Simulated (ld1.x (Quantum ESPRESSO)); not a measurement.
# Samarium: generating and testing an ultrasoft potential, part 2 of 2

Task: generate the file, and judge it by its errors in other configurations, its logarithmic derivatives, its ghosts and its cutoff.

ld1.x (Quantum ESPRESSO) 7.5; PBE, scalar-relativistic. Earlier steps stand in the parts before.

## 3. Transferability test

Contents of Sm.test.in:

```
 &input
   title='Sm', zed=62., rel=1, dft='PBE', iswitch=2,
   config='[Xe] 4f6 5d0 6s2 6p0'
 /
 &test
   file_pseudo='Sm.UPF', nconf=8,
   configts(1)='4f6 5s2 5p6 5d0 6s2 6p0',
   configts(2)='4f6 5s2 5p6 5d0 6s1 6p0',
   configts(3)='4f6 5s2 5p6 5d0 6s0 6p0',
   configts(4)='4f5 5s2 5p6 5d0 6s0 6p0',
   configts(5)='4f6 5s2 5p6 5d1 6s0 6p0',
   configts(6)='4f5 5s2 5p6 5d1 6s1 6p0',
   configts(7)='4f6 5s2 5p6 5d1 6s1 6p0',
   configts(8)='4f5 5s2 5p6 5d0 6s2 6p0'
 /
```

Command:

```console
$ ld1.x < Sm.test.in > Sm.test.out
```

Sm.test.out, the pseudopotential blocks, each with the warnings that came before it:

```text
     ---------------------- Testing the pseudopotential ----------------------

     Sm
     scalar relativistic calculation

     atomic number is 62.00   valence charge is 16.00
     dft =PBE   lsd =0 sic =0 latt =0  beta=0.20 tr2=1.0E-14
     mesh =1259 r(mesh) =  99.27220 xmin = -7.00 dx = 0.01250

     n l     nl             e AE (Ry)        e PS (Ry)    De AE-PS (Ry)
     4 3     4F   1( 6.00)       -0.18154       -0.18151       -0.00004
     1 0     5S   1( 2.00)       -3.18018       -3.18015       -0.00003
     2 1     5P   1( 6.00)       -1.70739       -1.70736       -0.00003
     3 2     5D   1( 0.00)       -0.12361       -0.12360       -0.00001
     2 0     6S   1( 2.00)       -0.26329       -0.26328       -0.00001
     3 1     6P   1( 0.00)       -0.08879       -0.08878       -0.00000

     eps = 8.9E-15  iter =  7

     Etot =  -20854.432852 Ry,  -10427.216426 Ha, -283739.013644 eV
     Etotps =  -264.417511 Ry,    -132.208756 Ha,   -3597.583514 eV

     Ekin =      59.122440 Ry,      29.561220 Ha,     804.401769 eV
     Encl =    -319.624137 Ry,    -159.812068 Ha,   -4348.707918 eV
     Ehrt =     151.718938 Ry,      75.859469 Ha,    2064.241313 eV
     Ecxc =    -129.327091 Ry,     -64.663546 Ha,   -1759.584713 eV
     (Ecc =     -97.759472 Ry,     -48.879736 Ha,   -1330.085371 eV)
     Epseu=     -26.307661 Ry,     -13.153831 Ha,    -357.933966 eV

     ---------------------- End of pseudopotential test ----------------------

     ---------------------- Testing the pseudopotential ----------------------

     Sm
     [...]
     n l     nl             e AE (Ry)        e PS (Ry)    De AE-PS (Ry)
     4 3     4F   1( 6.00)       -0.62951       -0.62896       -0.00056
     1 0     5S   1( 2.00)       -3.63292       -3.63274       -0.00018
     2 1     5P   1( 6.00)       -2.15899       -2.15863       -0.00036
     3 2     5D   1( 0.00)       -0.52929       -0.52915       -0.00014
     2 0     6S   1( 1.00)       -0.61881       -0.61877       -0.00004
     3 1     6P   1( 0.00)       -0.39011       -0.39008       -0.00003

     eps = 3.7E-15  iter = 11

     Etot =  -20853.995804 Ry,  -10426.997902 Ha, -283733.067302 eV
     Etotps =  -263.980323 Ry,    -131.990161 Ha,   -3591.635265 eV
     dEtot_ae =       0.437048 Ry
     dEtot_ps =       0.437188 Ry,   Delta E=      -0.000140 Ry

     [...]
     ---------------------- End of pseudopotential test ----------------------

     ---------------------- Testing the pseudopotential ----------------------

     Sm
     [...]
     n l     nl             e AE (Ry)        e PS (Ry)    De AE-PS (Ry)
     4 3     4F   1( 6.00)       -1.15469       -1.15391       -0.00078
     1 0     5S   1( 2.00)       -4.16337       -4.16318       -0.00018
     2 1     5P   1( 6.00)       -2.68503       -2.68469       -0.00034
     3 2     5D   1( 0.00)       -1.00111       -1.00099       -0.00013
     2 0     6S   1( 0.00)       -1.01278       -1.01278        0.00000
     3 1     6P   1( 0.00)       -0.72086       -0.72092        0.00005

     eps = 7.6E-16  iter = 10

     Etot =  -20853.180749 Ry,  -10426.590375 Ha, -283721.977913 eV
     Etotps =  -263.165025 Ry,    -131.582512 Ha,   -3580.542568 eV
     dEtot_ae =       1.252103 Ry
     dEtot_ps =       1.252486 Ry,   Delta E=      -0.000383 Ry

     [...]
     ---------------------- End of pseudopotential test ----------------------

     Warning: n=4, l=3 expected 0 nodes, found 1
     ---------------------- Testing the pseudopotential ----------------------

     Sm
     [...]
     n l     nl             e AE (Ry)        e PS (Ry)    De AE-PS (Ry)
     4 3     4F   1( 5.00)       -2.38289       -2.41462        0.03173  !
     1 0     5S   1( 2.00)       -5.22437       -5.23610        0.01173  !
     2 1     5P   1( 6.00)       -3.67476       -3.69686        0.02210  !
     3 2     5D   1( 0.00)       -1.79694       -1.81211        0.01517  !
     2 0     6S   1( 0.00)       -1.61280       -1.61734        0.00454
     3 1     6P   1( 0.00)       -1.23667       -1.24152        0.00485

     eps = 2.7E-15  iter = 12

     Etot =  -20851.428368 Ry,  -10425.714184 Ha, -283698.135557 eV
     Etotps =  -261.402971 Ry,    -130.701485 Ha,   -3556.568599 eV
     dEtot_ae =       3.004484 Ry
     dEtot_ps =       3.014541 Ry,   Delta E=      -0.010057 Ry

     [...]
     ---------------------- End of pseudopotential test ----------------------

     ---------------------- Testing the pseudopotential ----------------------

     Sm
     [...]
     n l     nl             e AE (Ry)        e PS (Ry)    De AE-PS (Ry)
     4 3     4F   1( 6.00)       -0.50218       -0.50141       -0.00077
     1 0     5S   1( 2.00)       -3.49816       -3.49858        0.00042
     2 1     5P   1( 6.00)       -2.03249       -2.02888       -0.00361
     3 2     5D   1( 1.00)       -0.44386       -0.44330       -0.00055
     2 0     6S   1( 0.00)       -0.56043       -0.56100        0.00057
     3 1     6P   1( 0.00)       -0.34764       -0.34808        0.00043

     eps = 8.9E-15  iter = 14

     Etot =  -20853.892443 Ry,  -10426.946222 Ha, -283731.661004 eV
     Etotps =  -263.876126 Ry,    -131.938063 Ha,   -3590.217586 eV
     dEtot_ae =       0.540409 Ry
     dEtot_ps =       0.541386 Ry,   Delta E=      -0.000977 Ry

     [...]
     ---------------------- End of pseudopotential test ----------------------

     ---------------------- Testing the pseudopotential ----------------------

     Sm
     [...]
     n l     nl             e AE (Ry)        e PS (Ry)    De AE-PS (Ry)
     4 3     4F   1( 5.00)       -1.04101       -1.05350        0.01249  !
     1 0     5S   1( 2.00)       -3.88984       -3.89089        0.00105
     2 1     5P   1( 6.00)       -2.36624       -2.37056        0.00432
     3 2     5D   1( 1.00)       -0.62537       -0.62591        0.00054
     2 0     6S   1( 1.00)       -0.66285       -0.66259       -0.00026
     3 1     6P   1( 0.00)       -0.41510       -0.41494       -0.00016

     eps = 5.7E-15  iter = 14

     Etot =  -20853.741612 Ry,  -10426.870806 Ha, -283729.608843 eV
     Etotps =  -263.723708 Ry,    -131.861854 Ha,   -3588.143841 eV
     dEtot_ae =       0.691240 Ry
     dEtot_ps =       0.693803 Ry,   Delta E=      -0.002563 Ry

     [...]
     ---------------------- End of pseudopotential test ----------------------

     ---------------------- Testing the pseudopotential ----------------------

     Sm
     [...]
     n l     nl             e AE (Ry)        e PS (Ry)    De AE-PS (Ry)
     4 3     4F   1( 6.00)       -0.10782       -0.10804        0.00022
     1 0     5S   1( 2.00)       -3.09944       -3.09996        0.00053
     2 1     5P   1( 6.00)       -1.63221       -1.63021       -0.00199
     3 2     5D   1( 1.00)       -0.08323       -0.08317       -0.00006
     2 0     6S   1( 1.00)       -0.23703       -0.23738        0.00035
     3 1     6P   1( 0.00)       -0.07784       -0.07804        0.00019

     eps = 3.7E-15  iter = 15

     Etot =  -20854.285310 Ry,  -10427.142655 Ha, -283737.006224 eV
     Etotps =  -264.269628 Ry,    -132.134814 Ha,   -3595.571457 eV
     dEtot_ae =       0.147543 Ry
     dEtot_ps =       0.147883 Ry,   Delta E=      -0.000341 Ry

     [...]
     ---------------------- End of pseudopotential test ----------------------

     ---------------------- Testing the pseudopotential ----------------------

     Sm
     [...]
     n l     nl             e AE (Ry)        e PS (Ry)    De AE-PS (Ry)
     4 3     4F   1( 5.00)       -1.21178       -1.23143        0.01966  !
     1 0     5S   1( 2.00)       -4.05927       -4.06425        0.00498
     2 1     5P   1( 6.00)       -2.52293       -2.53666        0.01373  !
     3 2     5D   1( 0.00)       -0.73509       -0.74119        0.00610  !
     2 0     6S   1( 2.00)       -0.73131       -0.73187        0.00056
     3 1     6P   1( 0.00)       -0.46341       -0.46380        0.00039

     eps = 7.0E-15  iter = 14

     Etot =  -20853.758828 Ry,  -10426.879414 Ha, -283729.843073 eV
     Etotps =  -263.738145 Ry,    -131.869072 Ha,   -3588.340259 eV
     dEtot_ae =       0.674025 Ry
     dEtot_ps =       0.679367 Ry,   Delta E=      -0.005342 Ry

     [...]
     ---------------------- End of pseudopotential test ----------------------
```

Energies count from the reference configuration 4f6 5s2 5p6 5d0 6s2 6p0; the error is all-electron less pseudo. A star marks tests that logged a warning.

```csv
valence configuration,charge,ΔE all-electron (eV),error AE − PS (meV)
4f6 5s2 5p6 5d0 6s1 6p0,+1,5.946,-1.9
4f6 5s2 5p6 5d0 6s0 6p0,+2,17.036,-5.2
4f5 5s2 5p6 5d0 6s0 6p0 *,+3,40.878,-137
4f6 5s2 5p6 5d1 6s0 6p0,+1,7.353,-13
4f5 5s2 5p6 5d1 6s1 6p0,+1,9.405,-35
4f6 5s2 5p6 5d1 6s1 6p0,0,2.007,-4.6
4f5 5s2 5p6 5d0 6s2 6p0,+1,9.171,-73
```

## 4. Scattering by logarithmic derivatives

Taken from the files of the generation run. The phase is arctan(r·u′/u) with u = r·R, unwrapped, with energies in Ry. A pole is an energy at which the radial function vanishes at the test radius. The pseudo phase is shifted by a multiple of π to meet the all-electron one at the reference energy. Levels narrower than the energy grid can be missing from the poles. The last column is the largest difference on the grid between −1 and +1 Ry.

| channel | radius (bohr) | reference (Ry) | poles AE | poles PS | window around the reference with phases within 0.05 rad (Ry) | largest difference near zero (rad) |
| --- | --- | --- | --- | --- | --- | --- |
| s | 4.44 | -0.26 | -3.17, 0.30, 3.25 | -3.17, 0.29, 3.15 | below 1.5 | 0.002 |
| p | 4.44 | -0.09 | -1.71, 0.89, 4.06 | -1.71, 0.89, 3.81 | below 2.0 | 0.001 |
| d | 4.44 | -0.12 | 0.05, 2.07 | 0.05, 2.07 | below 3.3 | 0.011 |
| f | 4.44 | -0.18 | -0.17, 1.53, 3.96 | -0.17, 1.53, 4.01 | below 2.5 | 0.000 |

Phases (rad) along the scan:

```tsv
E (Ry)	d AE	d PS	p AE	p PS
-5.00	1.469	1.469	1.467	1.467
-4.48	1.464	1.464	1.461	1.461
-3.96	1.457	1.457	1.453	1.453
-3.44	1.448	1.448	1.443	1.443
-2.92	1.437	1.437	1.431	1.431
-2.40	1.423	1.423	1.414	1.414
-1.88	1.403	1.403	1.381	1.381
-1.36	1.371	1.371	-1.779	-1.779
-0.84	1.306	1.306	-1.860	-1.860
-0.32	0.968	0.969	-2.134	-2.134
0.20	-1.719	-1.718	-4.172	-4.172
0.72	-2.368	-2.360	-4.660	-4.661
1.24	-4.399	-4.396	-4.797	-4.798
1.76	-4.650	-4.649	-4.963	-4.976
2.28	-4.747	-4.747	-6.204	-6.519
2.80	-4.843	-4.840	-7.618	-7.657
3.32	-5.115	-5.074	-7.771	-7.792
3.84	-7.349	-7.169	-7.834	-7.857
4.36	-7.716	-7.684	-7.880	-7.916
4.88	-7.801	-7.782	-7.927	-8.023
```

## 5. Plane-wave convergence, by spherical Bessel functions

This step uses the generator's waves and projectors in a separate script. Basis: spherical Bessel functions vanishing at 20 bohr, q² up to the cutoff; potential fixed at the reference.

All-electron valence levels (Ry): 5s -3.1802, 6s -0.2633, 5p -1.7074, 6p -0.0888, 5d -0.1236, 4f -0.1815. The lowest levels of each channel (Ry) by cutoff; the last column sums, over occupied levels, occupation times the distance from the level at 400 Ry. A positive value at high cutoff is not a bound level.

```tsv
cutoff (Ry)	s #1	s #2	p #1	p #2	d #1	f #1	Σ f·Δε (mRy)
8	-3.1704	-0.2534	-1.6885	-0.0780	-0.1235	0.0911	1789.2
15	-3.1799	-0.2620	-1.7071	-0.0868	-0.1236	0.0911	1641.4
30	-3.1802	-0.2633	-1.7074	-0.0887	-0.1236	0.0910	1636.1
45	-3.1802	-0.2633	-1.7074	-0.0887	-0.1236	0.0255	1242.5
60	-3.1802	-0.2633	-1.7074	-0.0887	-0.1236	-0.1538	166.4
80	-3.1802	-0.2633	-1.7074	-0.0887	-0.1236	-0.1800	9.4
90	-3.1802	-0.2633	-1.7074	-0.0887	-0.1236	-0.1801	9.0
140	-3.1802	-0.2633	-1.7074	-0.0887	-0.1236	-0.1814	1.0
160	-3.1802	-0.2633	-1.7074	-0.0887	-0.1236	-0.1815	0.5
200	-3.1802	-0.2633	-1.7074	-0.0887	-0.1236	-0.1815	0.2
400	-3.1802	-0.2633	-1.7074	-0.0887	-0.1236	-0.1816	0.0
```

The sum stays within 10 mRy from 80 Ry and within 1 mRy from 160 Ry. The sum leaves out empty levels, which can need more. Ghost test: no level below the all-electron spectrum of its channel (s, p, d, f tested).

## 6. What came out

This closing draws on all 2 parts.

| quantity | value |
| --- | --- |
| cutoffs for 10 and 1 mRy, occupied levels | 80 Ry and 160 Ry |
| bound ghosts | none found |
| largest test error (AE − PS) | -137 meV, for 4f5 5s2 5p6 5d0 6s0 6p0 (this test logged a warning) |
| largest phase difference near zero energy, channels read | 0.011 rad |
| lowest eigenvalue of the overlap (Bessel basis) | 0.118 (p) |
| density cutoff estimated by the generator | 505 Ry |

In words: By total energies transferability is poor: the largest error is 137 meV on 40.9 eV, for 4f5 5s2 5p6 5d0 6s0 6p0. By its cutoff, 80 Ry for the looser tolerance, it is hard. The slowest occupied level is 4f: taken alone it needs 100 Ry to come within 1 mRy, against 18 Ry for 6s. The Bessel-basis test finds no level below the valence levels. Near zero energy the phases of the channels with partial waves agree within 0.011 rad. All of this concerns the isolated atom, not yet a solid.

The run behind this took 2.2 s of wall time on one thread of Arm Neoverse V2. The machine was shared, so the time is rough.
